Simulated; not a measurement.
**MoS2 (1T (CdI2) bulk type): maximally localised Wannier functions**

Aim: build maximally localised Wannier functions for MoS2 (1T (CdI2) bulk type) from several sets of trial orbitals, and check spreads and centres, and how well the models interpolate the bands. The runs, in order: PBE, anion s p, 6×6×4; PBE, anion s p, 6×6×2; PBE, anion s p, 12×12×4; PBE, anion p, 6×6×4; PBE, metal d and anion p, 6×6×4; PBE, metal d and anion p, disentangled, 6×6×4; PBE, metal d, 6×6×4; r2SCAN, anion s p, 6×6×4; r2SCAN, anion p, 6×6×4 (level, trial orbitals, Wannier mesh).

Method: plane waves, PAW.

4 further runs of the same task are left out: 4 that didn't finish. Runs told in other sessions of the task aren't counted.

### Step 1. Starting point

It takes space group P-3m1 (No. 164, trigonal). Conventional cell: a = 3.220 Å, b = 3.220 Å, c = 5.945 Å, α = 90.00°, β = 90.00°, γ = 120.00°. Mo (site symmetry -3m) is surrounded by 6 S at 2.42 Å. Around S (site symmetry 3m) lie 3 Mo at 2.42 Å.

As a file:

```cif
data_structure
_symmetry_space_group_name_H-M 'P-3m1'
_symmetry_Int_Tables_number 164
_cell_length_a 3.2202
_cell_length_b 3.2202
_cell_length_c 5.9450
_cell_angle_alpha 90.000
_cell_angle_beta 90.000
_cell_angle_gamma 120.000
_cell_volume 53.39
loop_
_atom_site_label
_atom_site_type_symbol
_atom_site_symmetry_multiplicity
_atom_site_Wyckoff_symbol
_atom_site_fract_x
_atom_site_fract_y
_atom_site_fract_z
_atom_site_occupancy
Mo1 Mo 1 a 0.00000 0.00000 0.00000 1
S1 S 2 d 0.33333 0.66667 0.26003 1
```

Cell and atoms come from an earlier r2SCAN+rVV10 relaxation. No spin polarisation is used; should the compound be magnetic, its bands and low-energy spectrum would differ.

### Step 2. PBE, anion s p, 6×6×4

input.yaml reads:

```yaml
crystal:
  lattice:
    - [3.2202374489, 0.0, 0.0]
    - [-1.6101187245, 2.788807437, 0.0]
    - [0.0, 0.0, 5.945026834]
  atoms:
    - { symbol: Mo, position: [0.0, 0.0, 0.0] }
    - { symbol: S, position: [0.3333333333, 0.6666666667, 0.2600310814] }
    - { symbol: S, position: [0.6666666667, 0.3333333333, 0.7399689186] }
kpoints:
  mp_grid: { grid: [9, 9, 4] }
  band_path:
    path:
      - [[0.0, 0.0, 0.0], [0.5, 5.974875388668e-17, 1.041579192494e-17], [0.3333333333333, 0.3333333333333, 8.927821649954e-18], [0.0, 0.0, 0.0], [1.394205189009e-34, -9.444961562572e-35, 0.5], [0.5, 5.941967697765e-17, 0.5], [0.3333333333333, 0.3333333333333, 0.5], [1.394205189009e-34, -9.444961562572e-35, 0.5]]
      - [[0.5, 5.941967697765e-17, 0.5], [0.5, 5.974875388668e-17, 1.041579192494e-17]]
      - [[0.3333333333333, 0.3333333333333, 0.5], [0.3333333333333, 0.3333333333333, 8.927821649954e-18]]
    npoints: 10
hamiltonian:
  xc: pbe
scf:
  occupations: { method: fermi_dirac, width: 0.02 }
  n_extra_bands: 6
output:
  forces: false
  stress: false
  eigenvalues: true
  wannier:
    kmesh: [6, 6, 4]
    projections: [{ species: S, l: s, shell: 3 }, { species: S, l: p, shell: 3 }]
    minimise: true
    write_hr: true
    conv_tol: 1.0e-08
    max_iter: 3000
```

On the command line:

```
$ dft run input.yaml --threads 4 --pin off --max-ram 3686MiB --backend cpu --events-out ev --progress --plain --runs-dir out
```

Standard output:

```text
Warning: RAYON_NUM_THREADS=4 ignored (pool sized by the plan → 4); use --threads N
scf.n_extra_bands = 6 over 13 filled bands (N_el = 26.0): the run solves 19 bands
Engine: dft, aarch64-unknown-linux-gnu
Pseudopotentials: kind: paw
Pseudopotential: Mo, paw, valence charge 14, recommended cutoff 420 eV (normal), Mo.paw
Pseudopotential: S, paw, valence charge 6, recommended cutoff 420 eV (normal), S.paw
Functional definition: PBE
  parameter kappa = 0.804
  parameter beta = 0.06672455060314922
  exchange = pbe_x(kappa = kappa, mu = beta*pi^2/3)
  correlation = pbe_c(beta = beta)
Crystal: 3 atoms, lattice volume = 53.390 Å³
Basis set: ecut = 420 eV, 1063 PW (Γ)
Bands: 19, of which v1, the nominal top of the filled ones, is band 13 counted from 1 (12 counted from 0)
Symmetry: 12 space group operations
Space group: P-3m1 (ITA 164), of the structure as read, at distance tolerance 3.8e-5 Å
k-points: 43 of 324
Non-local potential: Mo, projectors of the file, l = 0: 3, l = 1: 2, l = 2: 2, l = 3: 1
Non-local potential: S, projectors of the file, l = 0: 2, l = 1: 2, l = 2: 2
PAW form: soft (Blöchl's): semilocal exchange-correlation on the pseudo side does not see the compensation charge
PAW one-centre angular grid: Mo, 590 points (default); XC on 64 Gauss nodes
PAW one-centre angular grid: S, 110 points (default); XC on 64 Gauss nodes
Initial density: superposition of atomic densities (neutral atoms: chi_scale 0, normalization atom), corrected by the library's trained network
Initial wavefunctions: pseudopotential atomic-orbital guess
Functional: x = pbe(κ = 0.804, μ = 0.2195149727645171), c = pbe(β = 0.06672455060314922)
SCF iter   1: F=—  HF=-6761.950012 eV  |F-HF|=—  |Δ(HF+E_count)|=         —  Δρ=5.15e-3  dr2=1.68e-2  ethr=1.77e-3  ⟨swp⟩=6.1  Hψ=4608  notcnv=0
preconditioner: auto → none  [insulator: Δε(μ)=0.101 eV  Ē_g=9.564 eV  σ=0.020 eV  W_gap=0.83  n_scr=10 (ndim 8)  ℏωp=21.6 eV  f_vac=0.008  D(μ)=0.66/eV (n_scr^D=2)  ε∞_Penn≈6.1]
SCF iter   2: F=—  HF=-6761.947484 eV  |F-HF|=—  |Δ(HF+E_count)|=   2.53e-3  Δρ=1.78e-3  dr2=1.07e-3  ethr=6.46e-5  ⟨swp⟩=2.6  Hψ=1593  notcnv=0  defer=52
SCF iter   3: F=—  HF=-6761.947646 eV  |F-HF|=—  |Δ(HF+E_count)|=   1.62e-4  Δρ=7.32e-4  dr2=2.90e-4  ethr=4.10e-6  ⟨swp⟩=2.0  Hψ=1109  notcnv=0  defer=52
SCF iter   4: F=—  HF=-6761.947727 eV  |F-HF|=—  |Δ(HF+E_count)|=   8.11e-5  Δρ=2.20e-4  dr2=1.20e-5  ethr=1.12e-6  ⟨swp⟩=2.3  Hψ=1045  notcnv=0  defer=52
SCF iter   5: F=—  HF=-6761.947744 eV  |F-HF|=—  |Δ(HF+E_count)|=   1.70e-5  Δρ=1.70e-5  dr2=1.74e-7  ethr=4.62e-8  ⟨swp⟩=2.0  Hψ=1095  notcnv=0  defer=52
SCF iter   6: F=-6761.947745 eV  HF=-6761.947745 eV  |F-HF|=1.59e-8  |Δ(HF+E_count)|=   7.58e-8  Δρ=3.50e-6  dr2=1.88e-8  ethr=3.85e-10  ⟨swp⟩=6.5  Hψ=2609  notcnv=0
SCF 1 converged in 6 iterations: F = -6761.947745 eV  dr2 = 1.88e-8
NSCF: frozen V_eff on 93 k-points
NSCF: frozen V_eff on 27 k-points
the Wannier pass solved 27 of the 144 points of its mesh, and has the states at the others by symmetry: states obtained by the crystal's operations at points that were solved too leave a residual of 3.74e-13 eV (read by the count's bands and the next), within 1.11e-5 eV
NSCF: frozen V_eff on 27 k-points
the Wannier pass solved 27 of the 144 points of its mesh, and has the states at the others by symmetry: states obtained by the crystal's operations at points that were solved too leave a residual of 2.43e-13 eV (read by the count's bands and the next), within 1.11e-5 eV
SCF converged after 6 iterations
Free energy (F): -6761.947745 eV
Harris-Foulkes:  -6761.947745 eV  (|F-HF|=1.59e-8)
Internal energy: -6761.946680 eV  (E = F + TS)
E sigma→0 (E₀):  -6761.947212 eV
Entropy (-TS):   -0.001064 eV (-0.355 meV/atom)
Fermi energy:    11.176070 eV
--- Per-component energies (eV) ---
  E_band       = -153.672151
  E_kinetic    = 655.195114
  E_local      = -1842.690077  (includes V_loc(G=0)·N_el)
  E_nonlocal   = 199.532145
  E_hartree    = 695.986569
  E_xc         = -377.958789
  E_vxc        = -404.291312  (∫ρ·V_xc dr)
  E_paw        = -4401.574142  (= ΣΔE_a)
  E_vpaw       = -153.396189  (= ΣTr[D̂ρ^β])
  E_aug_tail   = 0.000044  (compensation charges beyond the density's cutoff)
  E_ewald      = -1690.437544
  E_smearing   = -0.001064  (= −TS)
  E_closure    = -0.000000  (closes the sum)
  Σ components = -6761.947745   (vs F -6761.947745, Δ=0.00e0)
--- Band table (eV; the first three rows and the last of 43) ---
  k-point 0: bands = ["-50.6316", "-24.6716", "-24.6252", "-24.6252", "-3.8481", "-2.1603", "4.2003", "7.1049", "7.1049", "9.7674", "9.9965", "10.2011", "10.2011", "10.8548", "10.8548", "14.2252", "14.2252", "17.0682", "17.7265"]
  k-point 1: bands = ["-50.6316", "-24.6717", "-24.6252", "-24.6252", "-3.6990", "-2.4185", "4.7044", "7.1164", "7.1164", "8.3338", "10.1935", "10.1935", "10.7744", "10.7744", "10.9501", "14.3927", "14.3927", "17.1122", "18.3902"]
  k-point 2: bands = ["-50.6316", "-24.6718", "-24.6252", "-24.6252", "-3.4672", "-2.7516", "5.4636", "7.1281", "7.1281", "7.2438", "10.1863", "10.1863", "10.6983", "10.6983", "11.2950", "14.5622", "14.5622", "17.2925", "18.9607"]
  k-point 42: bands = ["-50.5953", "-24.8558", "-24.8558", "-24.5962", "-1.6529", "-1.6529", "5.5264", "5.5264", "6.0060", "7.1659", "7.3223", "7.3223", "11.3909", "11.3909", "11.8029", "14.9745", "14.9745", "18.8674", "18.9167"]
Wannier search: line search 1 of at most 3000: gauge-dependent spread (as the search counts it) 3.8917968 Å², largest recent change 8.1e-1 Å² and fall left 6.6e-2 Å² against conv_tol 1.0e-8 Å², 0 stops escaped
```

Wall time 4.1 s (4 threads of Arm Neoverse V2, shared host); peak memory 0.34 GiB.

wannier.win names the bands that the functions span: 5-6, combinations of 7-15 (counted from 1; 13 are filled by count, though the bands overlap). Combinations are drawn from entangled bands, so such a model needn't follow any one band.

The head of wannier.spreads.toml:

```toml
omega_i_ang2 = 12.124161656990168
omega_d_ang2 = 0.028651711345742018
omega_od_ang2 = 1.871375032184154
omega_total_ang2 = 14.024188400520064
least_projectability = 0.5216906873182696
b_vectors_match_mmn = true
n_iter = 29
converged = true
rejected_fitted_steps = 0
```

The functions (centres in Å, on-site energies from the highest level of the last filled band):

```tsv
n	x	y	z	spread (Å²)	on-site (eV)	nearest atoms	distance (Å)
1	0.000	1.859	1.894	1.660	-7.434	S2	0.35
2	1.610	0.930	4.051	1.660	-7.434	S3	0.35
3	0.492	2.143	1.066	1.784	-6.846	S2	0.74
4	-0.492	2.143	1.066	1.784	-6.846	S2	0.74
5	0.000	1.291	1.066	1.784	-6.846	S2	0.74
6	1.118	0.646	4.879	1.784	-6.846	S3	0.74
7	2.102	0.646	4.879	1.784	-6.846	S3	0.74
8	1.610	1.498	4.879	1.784	-6.846	S3	0.74
```

The largest hoppings ⟨m, 0|H|n, R⟩, one of each Hermitian pair (signs follow the phases of the functions):

```tsv
m	n	R	distance (Å)	t (eV)
2	6	0 0 0	1.00	-2.403
1	4	0 0 0	1.00	2.403
1	3	0 0 0	1.00	2.403
1	5	0 0 0	1.00	2.403
2	8	0 0 0	1.00	-2.403
2	7	0 0 0	1.00	-2.403
6	8	0 0 0	0.98	-2.167
6	7	0 0 0	0.98	-2.167
```

Interpolated bands at the corners of the path, eV from the highest level of the last filled band:

```tsv
point	e1	e2	e3	e4	e5	e6	e7	e8
Γ	-15.64	-13.95	-7.57	-4.69	-4.69	-2.03	-0.94	-0.94
M	-13.91	-13.33	-7.51	-5.49	-5.19	-4.73	-4.09	-2.53
K	-13.44	-13.44	-6.25	-6.25	-6.18	-4.48	-4.48	-3.98
Γ	-15.64	-13.95	-7.57	-4.69	-4.69	-2.03	-0.94	-0.94
A	-15.26	-14.54	-6.03	-4.66	-4.66	-4.55	-1.09	-1.09
L	-14.04	-13.15	-7.51	-6.11	-5.41	-4.85	-2.82	-2.20
H	-13.45	-13.45	-6.23	-6.23	-5.78	-4.63	-4.47	-4.47
A	-15.26	-14.54	-6.03	-4.66	-4.66	-4.55	-1.09	-1.09
L	-14.04	-13.15	-7.51	-6.11	-5.41	-4.85	-2.82	-2.20
M	-13.91	-13.33	-7.51	-5.49	-5.19	-4.73	-4.09	-2.53
H	-13.45	-13.45	-6.23	-6.23	-5.78	-4.63	-4.47	-4.47
K	-13.44	-13.44	-6.25	-6.25	-6.18	-4.48	-4.48	-3.98
```

Along the path each interpolated band stays within 0.00, 0.00, 0.34, 0.35, 0.29, 0.32, 0.54, 0.60 eV of the nearest computed level, from the lowest band up.

### Step 3. PBE, anion s p, 6×6×2

input.yaml, as its differences from that of step 2:

```diff
@@ -27,3 +27,3 @@
   wannier:
-    kmesh: [6, 6, 4]
+    kmesh: [6, 6, 2]
     projections: [{ species: S, l: s, shell: 3 }, { species: S, l: p, shell: 3 }]
```

On the command line:

```
$ dft run input.yaml --threads 4 --pin off --max-ram 3686MiB --backend cpu --events-out ev --progress --plain --runs-dir out
```

Standard output, shortened:

```text
Warning: RAYON_NUM_THREADS=4 ignored (pool sized by the plan → 4); use --threads N
scf.n_extra_bands = 6 over 13 filled bands (N_el = 26.0): the run solves 19 bands
[...]
[... 4 set-up lines as earlier in the session ...]
[...]
Crystal: 3 atoms, lattice volume = 53.390 Å³
[...]
Entropy (-TS):   -0.001064 eV (-0.355 meV/atom)
Fermi energy:    11.176070 eV
[...]
--- Band table (eV; the first three rows and the last of 43) ---
  k-point 0: bands = ["-50.6316", "-24.6716", "-24.6252", "-24.6252", "-3.8481", "-2.1603", "4.2003", "7.1049", "7.1049", "9.7674", "9.9965", "10.2011", "10.2011", "10.8548", "10.8548", "14.2252", "14.2252", "17.0682", "17.7265"]
[...]
Wannier search: line search 1 of at most 3000: gauge-dependent spread (as the search counts it) 3.8794497 Å², largest recent change 7.1e-1 Å² and fall left 7.6e-2 Å² against conv_tol 1.0e-8 Å², 0 stops escaped
```

Wall time 3.3 s (4 threads of Arm Neoverse V2, shared host); peak memory 0.33 GiB.

wannier.win names the bands that the functions span: 5-6, combinations of 7-15 (counted from 1; 13 are filled by count, though the bands overlap). Combinations are drawn from entangled bands, so such a model needn't follow any one band.

The head of wannier.spreads.toml:

```toml
omega_i_ang2 = 11.43609414005536
omega_d_ang2 = 0.02605716508378371
omega_od_ang2 = 1.9050745300222098
omega_total_ang2 = 13.367225835161353
least_projectability = 0.5216906873276882
b_vectors_match_mmn = true
n_iter = 27
converged = true
rejected_fitted_steps = 0
```

The functions (centres in Å, on-site energies from the highest level of the last filled band):

```tsv
n	x	y	z	spread (Å²)	on-site (eV)	nearest atoms	distance (Å)
1	0.000	1.859	1.902	1.562	-7.211	S2	0.36
2	1.610	0.930	4.043	1.562	-7.211	S3	0.36
3	0.498	2.147	1.079	1.707	-6.918	S2	0.74
4	-0.498	2.147	1.079	1.707	-6.918	S2	0.74
5	0.000	1.284	1.079	1.707	-6.918	S2	0.74
6	1.112	0.642	4.866	1.707	-6.918	S3	0.74
7	2.108	0.642	4.866	1.707	-6.918	S3	0.74
8	1.610	1.504	4.866	1.707	-6.918	S3	0.74
```

Along the path each interpolated band stays within 0.01, 0.02, 0.34, 0.35, 0.29, 0.46, 0.54, 0.60 eV of the nearest computed level, from the lowest band up.

### Step 4. PBE, anion s p, 12×12×4

input.yaml, as its differences from that of step 3:

```diff
@@ -27,3 +27,3 @@
   wannier:
-    kmesh: [6, 6, 2]
+    kmesh: [12, 12, 4]
     projections: [{ species: S, l: s, shell: 3 }, { species: S, l: p, shell: 3 }]
```

On the command line:

```
$ dft run input.yaml --threads 4 --pin off --max-ram 3686MiB --backend cpu --events-out ev --progress --plain --runs-dir out
```

Standard output, shortened:

```text
Warning: RAYON_NUM_THREADS=4 ignored (pool sized by the plan → 4); use --threads N
scf.n_extra_bands = 6 over 13 filled bands (N_el = 26.0): the run solves 19 bands
[...]
[... 4 set-up lines as earlier in the session ...]
[...]
Crystal: 3 atoms, lattice volume = 53.390 Å³
[...]
Entropy (-TS):   -0.001064 eV (-0.355 meV/atom)
Fermi energy:    11.176070 eV
[...]
--- Band table (eV; the first three rows and the last of 43) ---
  k-point 0: bands = ["-50.6316", "-24.6716", "-24.6252", "-24.6252", "-3.8481", "-2.1603", "4.2003", "7.1049", "7.1049", "9.7674", "9.9965", "10.2011", "10.2011", "10.8548", "10.8548", "14.2252", "14.2252", "17.0682", "17.7265"]
[...]
Wannier search: line search 1 of at most 3000: gauge-dependent spread (as the search counts it) 4.0848520 Å², largest recent change 8.8e-1 Å² and fall left 2.9e-2 Å² against conv_tol 1.0e-8 Å², 0 stops escaped
```

It took 7.4 s on 4 threads of Arm Neoverse V2, shared host; peak memory 0.6 GiB.

wannier.win names the bands that the functions span: 5-6, combinations of 7-15 (counted from 1; 13 are filled by count, though the bands overlap). Combinations are drawn from entangled bands, so such a model needn't follow any one band.

The head of wannier.spreads.toml:

```toml
omega_i_ang2 = 14.480221580590523
omega_d_ang2 = 0.03411814298466306
omega_od_ang2 = 1.8141878142354915
omega_total_ang2 = 16.32852753781068
least_projectability = 0.5216906873182696
b_vectors_match_mmn = true
n_iter = 28
converged = true
rejected_fitted_steps = 0
```

The functions (centres in Å, on-site energies from the highest level of the last filled band):

```tsv
n	x	y	z	spread (Å²)	on-site (eV)	nearest atoms	distance (Å)
1	0.000	1.859	1.900	1.886	-7.305	S2	0.35
2	1.610	0.930	4.045	1.886	-7.305	S3	0.35
3	-0.499	2.147	1.069	2.093	-6.884	S2	0.75
4	0.499	2.147	1.069	2.093	-6.884	S2	0.75
5	0.000	1.283	1.069	2.093	-6.884	S2	0.75
6	1.111	0.642	4.876	2.093	-6.884	S3	0.75
7	2.109	0.642	4.876	2.093	-6.884	S3	0.75
8	1.610	1.506	4.876	2.093	-6.884	S3	0.75
```

Along the path each interpolated band stays within 0.00, 0.00, 0.52, 0.38, 0.34, 0.39, 0.54, 0.76 eV of the nearest computed level, from the lowest band up.

[end of part 1 of 4]
